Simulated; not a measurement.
# MoSe: magnetic states, part 3 of 3

This session on MoSe sets out to find which magnetic order is lowest.

DFT PBE+U, scalar-relativistic, plane waves, PAW.

### 4 Relaxation, start: antiferromagnetic, doubled cell, propagation vector (0, 1/2, 1/2)

Contents of input.yaml:

```yaml
crystal:
  lattice:
    - [0.0, 2.8639245983, 2.8639245983]
    - [5.7278491966, 2.8639245983, 2.8639245983]
    - [5.7278491966, 5.7278491966, 0.0]
  atoms:
    - { symbol: Mo, position: [0.0, 0.0, 1.0], spin: 2.0 }
    - { symbol: Se, position: [0.5, 0.5, 0.0] }
    - { symbol: Mo, position: [0.0, 0.0, 0.5], spin: -2.0 }
    - { symbol: Se, position: [0.5, 0.5, 0.5] }
basis:
  ecutwfc: 420
kpoints:
  mp_grid: { grid: [12, 12, 6] }
hamiltonian:
  xc: pbe
  hubbard: { sites: [{ species: Mo, l: d, u_eff: 4.38 }] }
scf:
  occupations: { method: gaussian, width: 0.1 }
output:
  forces: true
  stress: true
  eigenvalues: true
  populations: true
magnetization:
  spin_polarized: true
relax:
  adjacent_minimum: "off"
  f_tol: 0.01
  max_steps: 60
  cell: { stress_tol: 0.05 }
```

Run with:

```bash
dft run input.yaml --threads 1 --pin off --max-ram 2560MiB --backend cpu --events-out ev --progress --plain --runs-dir out
```

Standard output:

```text
Warning: RAYON_NUM_THREADS=1 ignored (pool sized by the plan → 1); use --threads N
basis.fft_grid_basis auto: the FFT boxes are laid along the combinations [[1, 0, 0], [0, 1, -1], [-1, 1, 0]] of the cell's own vectors, 4.050, 4.050 and 5.728 Å long. The dense box has 30×30×40 points. Along the cell's own vectors, as sized, it would have 30×48×60, 2.40 times as many. basis.fft_grid_basis: typed keeps the cell's own vectors: state it where this run's energies or levels are differenced outside the engine with another run's, or held beside a run that keeps those vectors.
Mo: projections on atomic orbitals take those of the free atom [Ar 3d10] 4s2 4p6 4d5 5s1, of charge +0.00 (hamiltonian.pseudopotentials.projection_atoms); the dataset's partial waves leave at most 6.0e-6 of an orbital's norm unspanned inside its sphere
Se: projections on atomic orbitals take those of the free atom [Ar] 3d10 4s2 4p4, of charge +0.00 (hamiltonian.pseudopotentials.projection_atoms); the dataset's partial waves leave at most 2.3e-6 of an orbital's norm unspanned inside its sphere
Engine: dft, x86_64-unknown-linux-gnu
Pseudopotentials: kind: paw
Pseudopotential: Mo, paw, valence charge 14, recommended cutoff 420 eV (normal), Mo.paw
Pseudopotential: Se, paw, valence charge 16, recommended cutoff 420 eV (normal), Se.paw
Functional definition: PBE
  parameter kappa = 0.804
  parameter beta = 0.06672455060314922
  exchange = pbe_x(kappa = kappa, mu = beta*pi^2/3)
  correlation = pbe_c(beta = beta)
Crystal: 4 atoms, lattice volume = 93.960 Å³
Basis set: ecut = 420 eV, 1875 PW (Γ), FFT grids on a1, a2−a3, −a1+a2, exchange–correlation on 60×60×80 points (8 copies of the dense FFT grid, shifted against one another)
Bands: 39, of which v1, the nominal top of the filled ones, is band 30 counted from 1 (29 counted from 0)
Symmetry: 16 space group operations
Space group: P4/mmm (ITA 123), of the structure as read, at distance tolerance 4.5e-5 Å
Magnetic group: BNS 123.350 (UNI 1010), of the structure as read, at distance tolerance 4.5e-5 Å
k-points: 100 of 864
Non-local potential: Mo, projectors of the file, l = 0: 3, l = 1: 2, l = 2: 2, l = 3: 1
Non-local potential: Se, projectors of the file, l = 0: 2, l = 1: 2, l = 2: 3, l = 3: 1
PAW form: soft (Blöchl's): semilocal exchange-correlation on the pseudo side does not see the compensation charge
PAW one-centre angular grid: Mo, 590 points (default); XC on 64 Gauss nodes
PAW one-centre angular grid: Se, 590 points (default); XC on 64 Gauss nodes
Initial density: superposition of atomic densities (chi_scale 0.1, normalization cell)
Starting moments: Σ|m| = 4 μB on 2 of 4 sites
Starting magnetic order: antiferromagnet; a translation exchanges its spin sublattices: spin-degenerate at every k-point
Initial wavefunctions: pseudopotential atomic-orbital guess
Functional: x = pbe(κ = 0.804, μ = 0.2195149727645171), c = pbe(β = 0.06672455060314922)
SCF iter   1: F=—  HF=-20840.746243 eV  |F-HF|=—  |Δ(HF+E_count)|=         —  Δρ=4.48e-2 (↑4.48e-2 ↓4.48e-2)  dr2=3.69e0  dr2_m=1.30e0  M=0.000 μB ∫|m|=7.226 μB  β_m=1.00  ethr=3.10e-3  ⟨swp⟩=5.4  Hψ=13079  notcnv=0
preconditioner: auto → Kerker (q_TF=auto, 2.532 Å⁻¹)  [metal: Δε(μ)=0.033 eV  Ē_g=7.829 eV  σ=0.100 eV  W_gap=0.18  n_scr=28 (ndim 8)  ℏωp=18.8 eV  f_vac=0.000  D(μ)=1.63/eV (n_scr^D=6)]
spin=Collinear: Kerker preconditioning applied to the charge; magnetization (m = ρ↑ − ρ↓) channel mixes plain (no charge-response kernel on spin).
SCF iter   2: F=—  HF=-20842.356658 eV  |F-HF|=—  |Δ(HF+E_count)|=    1.61e0  Δρ=1.62e-2 (↑1.62e-2 ↓1.62e-2)  dr2=1.37e0  dr2_m=6.26e-2  M=0.000 μB ∫|m|=7.970 μB  β_m=1.00  ethr=3.10e-3  ⟨swp⟩=2.0  Hψ=5711  notcnv=0  defer=169
preconditioner: auto → Resta (q_TF=auto, 2.532 Å⁻¹)  ε∞=6.2  [insulator: Δε(μ)=0.112 eV  Ē_g=8.243 eV  σ=0.100 eV  W_gap=0.55  n_scr=28 (ndim 8)  ℏωp=18.8 eV  f_vac=0.000  D(μ)=0.69/eV (n_scr^D=2)  ε∞_Penn≈6.2]
spin=Collinear: Resta preconditioning applied to the charge; magnetization (m = ρ↑ − ρ↓) channel mixes plain (no charge-response kernel on spin).
SCF iter   3: F=—  HF=-20842.737694 eV  |F-HF|=—  |Δ(HF+E_count)|=   3.81e-1  Δρ=7.17e-3 (↑7.17e-3 ↓7.17e-3)  dr2=7.63e-2  dr2_m=2.38e-2  M=0.000 μB ∫|m|=8.281 μB  β_m=1.00  ethr=2.28e-3  ⟨swp⟩=2.0  Hψ=5825  notcnv=0  defer=167
SCF iter   4: F=—  HF=-20843.101017 eV  |F-HF|=—  |Δ(HF+E_count)|=   3.63e-1  Δρ=3.73e-3 (↑3.73e-3 ↓3.73e-3)  dr2=2.60e-2  dr2_m=3.63e-3  M=0.000 μB ∫|m|=8.413 μB  β_m=1.00  ethr=1.27e-4  ⟨swp⟩=2.7  Hψ=7010  notcnv=0  defer=164
SCF iter   5: F=—  HF=-20843.297132 eV  |F-HF|=—  |Δ(HF+E_count)|=   1.96e-1  Δρ=9.03e-4 (↑9.03e-4 ↓9.03e-4)  dr2=1.30e-3  dr2_m=2.58e-4  M=0.000 μB ∫|m|=8.460 μB  β_m=0.30  ethr=4.34e-5  ⟨swp⟩=2.5  Hψ=7529  notcnv=0  defer=161
Mixer restart at iter 5: flushing history
spin-set hold released at iteration 5 (site moments contracting): the magnetisation degrees of freedom join the quasi-Newton model from the next iteration; the mixer history was flushed
SCF iter   6: F=—  HF=-20843.401167 eV  |F-HF|=—  |Δ(HF+E_count)|=   1.04e-1  Δρ=9.46e-4 (↑9.46e-4 ↓9.46e-4)  dr2=1.28e-3  dr2_m=4.50e-4  M=0.000 μB ∫|m|=8.492 μB  β_m=0.65  ethr=2.17e-6  ⟨swp⟩=2.0  Hψ=6582  notcnv=0  defer=161
SCF iter   7: F=—  HF=-20843.513629 eV  |F-HF|=—  |Δ(HF+E_count)|=         —  Δρ=5.07e-4 (↑5.07e-4 ↓5.07e-4)  dr2=3.52e-4  dr2_m=1.63e-4  M=0.000 μB ∫|m|=8.579 μB  β_m=0.65  ethr=2.14e-6  ⟨swp⟩=2.2  Hψ=7421  notcnv=0  defer=161
Mixer restart at iter 7: flushing history
SCF iter   8: F=—  HF=-20843.513871 eV  |F-HF|=—  |Δ(HF+E_count)|=   2.42e-4  Δρ=2.66e-4 (↑2.66e-4 ↓2.66e-4)  dr2=8.64e-5  dr2_m=4.71e-5  M=0.000 μB ∫|m|=8.587 μB  β_m=0.76  ethr=5.86e-7  ⟨swp⟩=2.1  Hψ=7287  notcnv=0  defer=146
SCF iter   9: F=—  HF=-20843.513989 eV  |F-HF|=—  |Δ(HF+E_count)|=   1.18e-4  Δρ=1.05e-4 (↑1.05e-4 ↓1.05e-4)  dr2=2.37e-5  dr2_m=5.88e-6  M=0.000 μB ∫|m|=8.592 μB  β_m=0.82  ethr=1.44e-7  ⟨swp⟩=2.0  Hψ=6590  notcnv=0  defer=146
SCF iter  10: F=—  HF=-20843.514009 eV  |F-HF|=—  |Δ(HF+E_count)|=   2.05e-5  Δρ=1.66e-5 (↑1.66e-5 ↓1.66e-5)  dr2=8.36e-7  dr2_m=6.82e-8  M=0.000 μB ∫|m|=8.596 μB  β_m=0.91  ethr=3.96e-8  ⟨swp⟩=2.0  Hψ=6561  notcnv=0  defer=146
iter 11 did not close the SCF: its close was put off until two iterations running show no level that it waits for move by more than its bar (scf_convergence_deferred on its scf_iter line)
SCF iter  11: F=-20843.514011 eV  HF=-20843.514010 eV  |F-HF|=7.31e-8  |Δ(HF+E_count)|=   1.11e-6  Δρ=4.22e-6 (↑4.22e-6 ↓4.22e-6)  dr2=4.42e-8  dr2_m=5.61e-9  M=0.000 μB ∫|m|=8.596 μB  β_m=0.96  ethr=1.67e-10  ⟨swp⟩=8.0  Hψ=16236  notcnv=0
iter 12 did not close the SCF: its close was put off until two iterations running show no level that it waits for move by more than its bar (scf_convergence_deferred on its scf_iter line)
SCF iter  12: F=-20843.514011 eV  HF=-20843.514011 eV  |F-HF|=2.83e-9  |Δ(HF+E_count)|=   8.76e-8  Δρ=1.00e-6 (↑1.00e-6 ↓1.00e-6)  dr2=2.41e-9  dr2_m=3.59e-10  M=0.000 μB ∫|m|=8.596 μB  β_m=0.98  ethr=7.37e-11  ⟨swp⟩=2.1  Hψ=11877  notcnv=0
SCF iter  13: F=-20843.514011 eV  HF=-20843.514011 eV  |F-HF|=4.37e-11  |Δ(HF+E_count)|=   3.91e-9  Δρ=1.50e-7 (↑1.50e-7 ↓1.50e-7)  dr2=4.16e-11  dr2_m=8.54e-12  M=0.000 μB ∫|m|=8.596 μB  ethr=4.01e-12  ⟨swp⟩=1.9  Hψ=10644  notcnv=0
SCF 1 converged in 13 iterations: F = -20843.514011 eV  dr2 = 4.16e-11
relax step   1: F+E_penalty+E_count = -20843.51401059 eV  Δ(F+E_penalty+E_count) = +0.000e0 eV  max|allowed force component| = 1.590e-30 eV/Å  Δτ_max = 0.0000 Å  P = -1.287 GPa  Ω = 93.960 Å³  (13 SCF iters, dr2 threshold 1.00e-7 eV, accepted)
[... 15 lines left out ...]
relax step   2: F+E_penalty+E_count = -20843.51694822 eV  Δ(F+E_penalty+E_count) = -2.938e-3 eV  max|allowed force component| = 2.182e-29 eV/Å  Δτ_max = 0.0000 Å  P = +1.165 GPa  Ω = 90.516 Å³  energy of the carried Pulay correction = +4.722e-4 eV  (6 SCF iters, dr2 threshold 4.00e-7 eV, accepted)
[... 11 lines left out ...]
relax step   3: F+E_penalty+E_count = -20843.52223274 eV  Δ(F+E_penalty+E_count) = -5.285e-3 eV  max|allowed force component| = 6.409e-30 eV/Å  Δτ_max = 0.0000 Å  P = -0.040 GPa  Ω = 92.115 Å³  energy of the carried Pulay correction = +2.508e-4 eV  (5 SCF iters, dr2 threshold 4.00e-7 eV, accepted)
[... 9 lines left out ...]
relax step   4: F+E_penalty+E_count = -20843.52225348 eV  Δ(F+E_penalty+E_count) = -2.074e-5 eV  max|allowed force component| = 2.850e-29 eV/Å  Δτ_max = 0.0000 Å  P = -0.000 GPa  Ω = 92.059 Å³  energy of the carried Pulay correction = +2.584e-4 eV  (4 SCF iters, dr2 threshold 1.80e-8 eV, accepted)
[... 11 lines left out ...]
relax step   5: F+E_penalty+E_count = -20843.52199060 eV  Δ(F+E_penalty+E_count) = +2.629e-4 eV  max|allowed force component| = 6.026e-29 eV/Å  Δτ_max = 0.0000 Å  P = +0.001 GPa  Ω = 92.059 Å³  stress off target by 1.09e-2 GPa  SCF on the basis re-selected at this cell (its energy is not comparable with the rows above)  (5 SCF iters)
basis re-selected at this cell: Δ(F+E_penalty+E_count) = +2.629e-4 eV, ΔP = +0.001 GPa vs the last step (what re-selecting the basis moved, of the pressure what is left beyond the Pulay correction that the steps carried, after the strain that the cell walked since its last selection, with what the two solves' SCF thresholds leave and, on support functions, any second-order correction that the steps lacked; it is no measure of the basis error at this ecutwfc). The dense FFT grid was sized anew with the basis: this SCF ran on 27×27×40 points, the steps before it on 30×30×40, so part of this shift can come from that change (see relax.cell in the input reference). This SCF's stress stands 1.09e-2 GPa from its target on what of the cell is left free (relax.cell.stress_tol is 5.00e-2 GPa) and its largest allowed force component is 6.03e-29 eV/Å (relax.f_tol is 1.00e-2 eV/Å): within both
SCF converged after 5 iterations
Magnetization: -0.0000 μB (30.0000 up, 30.0000 down)
Absolute magnetization: 8.5319 μB (∫|ρ↑−ρ↓|, with the PAW one-centre terms)
Spin contamination: 4.1941 ħ² per cell (⟨S²⟩ above its minimum at these occupations)
Per-site moments (μB) at R_I (Å): [(3.2892142679107343, 1.1709468733076605), (0.06684295768436804, 1.1709468733076605), (-3.2892142785044505, 1.1709468733076602), (-0.06684295698186467, 1.1709468733076602)]
Free energy (F): -20843.521991 eV
Harris-Foulkes:  -20843.521991 eV  (|F-HF|=4.00e-11)
Internal energy: -20843.518443 eV  (E = F + TS)
E sigma→0 (E₀):  -20843.520217 eV
Entropy (-TS):   -0.003548 eV (-0.887 meV/atom)
Fermi energy:    11.504963 eV
--- Per-component energies (eV) ---
  E_band       = -1036.482749
  E_kinetic    = 1119.168063
  E_local      = -6836.160487  (includes V_loc(G=0)·N_el)
  E_nonlocal   = -894.089279
  E_hartree    = 3047.944359
  E_xc         = -572.334576
  E_vxc        = -650.060404  (∫ρ·V_xc dr)
  E_hubbard    = 3.368408  (on-site DFT+U / exact-exchange correction)
  E_vhub       = -14.759732  (the Hubbard potential's part of the band-sum identity)
  E_paw        = -10230.260038  (= ΣΔE_a)
  E_vpaw       = 143.531346  (= ΣTr[D̂ρ^β])
  E_aug_tail   = -0.001056  (compensation charges beyond the density's cutoff)
  E_ewald      = -6481.153837
  E_smearing   = -0.003548  (= −TS)
  E_closure    = -0.000000  (closes the sum)
  Σ components = -20843.521991   (vs F -20843.521991, Δ=0.00e0)
--- Forces (eV/Å), atoms counted from 1 ---
  atom   1  Mo     0.00000000     0.00000000    -0.00000000
  atom   2  Se    -0.00000000     0.00000000     0.00000000
  atom   3  Mo    -0.00000000    -0.00000000     0.00000000
  atom   4  Se    -0.00000000    -0.00000000     0.00000000
  max |Σ_I F_I| component: 1.58e-29 eV/Å
--- Stress (GPa, compression-positive) ---
        0.010882      -0.000000      -0.000000
       -0.000000      -0.004635      -0.000000
       -0.000000      -0.000000      -0.004635
  P = ⅓ Tr σ = 0.0005 GPa (0.005 kbar)
--- Band table (eV; the first three rows and the last of 200) ---
  k-point 0 ↑: bands = ["-50.0217", "-47.7282", "-36.2260", "-36.2242", "-36.2114", "-36.2014", "-36.2014", "-36.1964", "-36.1964", "-36.1916", "-36.1869", "-36.1811", "-24.2553", "-24.2510", "-24.2510", "-21.6910", "-21.6898", "-21.6898", "-2.2776", "-1.4992", "6.9760", "7.0849", "8.2068", "8.2068", "8.8609", "8.8609", "9.2457", "9.7718", "10.0594", "10.0594", "10.0640", "12.6595", "13.6064", "14.1553", "14.3061", "14.8262", "15.3010", "15.3010", "20.0707"]
[... 3 lines left out ...]
Occupation matrices written to <dir>
--- Relaxed structure (4 steps of the walk, 4 accepted, 1 SCFs on fresh bases) ---
  F+E_penalty+E_count = -20843.52199060 eV   max|allowed force component| = 6.026e-29 eV/Å   (the final SCF, on the basis selected at the relaxed cell)
  cell:  # Å, volume = 92.0594 Å³
    - [-7.336430587611749e-34, 2.847393241337707, 2.847393241337707]
    - [5.6773181736129, 2.847393241337707, 2.847393241337707]
    - [5.6773181736129, 5.694786482675414, 0.0]
  atoms:
    - { symbol: Mo, position: [-1.1102230246251565e-16, 1.1102230246251565e-16, 0.9999999999999998] }
    - { symbol: Se, position: [0.49999999999999983, 0.49999999999999994, 0.0] }
    - { symbol: Mo, position: [-1.1102230246251565e-16, 1.1102230246251565e-16, 0.4999999999999998] }
    - { symbol: Se, position: [0.49999999999999983, 0.49999999999999994, 0.5] }
--- Löwdin populations: 4 sites ---
  site symbol       q [e]    m [muB]
     0     Mo     13.4321     4.1515
     1     Se     16.4895     0.1042
     2     Mo     13.4321    -4.1515
     3     Se     16.4895    -0.1042
  spilling = 0.002614 (of n_electrons = 60.000000)
```

It took 4.6 min on 1 thread of Intel Xeon at 2.50GHz (Skylake/Cascade Lake), shared host; peak memory 1 GiB.

Relaxation path:

| step | energy from step 1 (eV/cell) | largest force component (eV/Å) | pressure (GPa) | volume (Å³) |
| --- | --- | --- | --- | --- |
| 1 | 0.0000 | 0.0000 | -1.29 | 93.96 |
| 2 | -0.0029 | 0.0000 | 1.16 | 90.52 |
| 3 | -0.0082 | 0.0000 | -0.04 | 92.12 |
| 4 | -0.0082 | 0.0000 | 0.00 | 92.06 |
| 5 | -0.0080 | 0.0000 | 0.00 | 92.06 |

Step 1 is the start. Step 5 repeats the geometry before it on a plane-wave basis chosen anew for that cell, so its energy need not be comparable with the rows above.

Lengths and angles in the start's conventional setting:

|  | before | after | change |
| --- | --- | --- | --- |
| a (Å) | 5.728 | 5.677 | -0.9 % |
| b (Å) | 5.728 | 5.695 | -0.6 % |
| c (Å) | 5.728 | 5.695 | -0.6 % |
| volume (Å³/atom) | 23.49 | 23.01 | -2.0 % |
| shortest distance (Å) | 2.864 | 2.839 | -0.9 % |
| space group (0.01 Å) | Fm-3m | I4/mmm | changed |

Read-out: -5210.8801 eV/atom at zero smearing, volume 23.01 Å³/atom and no gap on the mesh. Site moments in spheres: Mo +3.29, Se +0.07, Mo -3.29, Se -0.07 μB; cell moment 0.00 μB. The log warns that the count of filled bands differs between k-points.

### 5 The magnetic starts in order of energy after relaxing

Each order was relaxed in cell and atoms. A propagation vector, in units of the reciprocal vectors, doubles the cell. Energies are extrapolated to zero smearing. Site moments are spin moments in atom-centred spheres that scale with the neighbour distance.

| start | ends | energy above the lowest (meV/atom) | site moments (μB) | gap on the mesh (eV) | volume (Å³/atom) | CPU time |
| --- | --- | --- | --- | --- | --- | --- |
| antiferromagnetic, doubled cell, propagation vector (0, 1/2, 1/2) | antiferromagnetic | 0.00 | Mo +3.29, Se +0.07, Mo -3.29, Se -0.07 | metal | 23.01 | 4.6 min |
| ferromagnetic | ferromagnetic | 22.3 | Mo +3.38, Se -0.21 | metal | 23.49 | 43 s |
| no spin | non-magnetic (imposed) | 1443 | none | metal | 18.51 | 58 s |

### 6 Results

What follows sums up all 3 parts.

```
                   quantity                                                                        value
lowest state after relaxing  antiferromagnetic; moments Mo +3.29, Se +0.07, Mo -3.29, Se -0.07 μB; metal
```

The lowest state after relaxing is antiferromagnetic, with site moments Mo +3.29, Se +0.07, Mo -3.29, Se -0.07 μB; the best ferromagnetic state lies 22.3 meV/atom higher. Only the few starts in the table were relaxed. The magnetic cell is +24.3 % in volume against the non-magnetic one. The states are those that the runs reached from these starts; a lower one can exist. Other magnetic orders or occupations could lie lower; they were not searched in full.
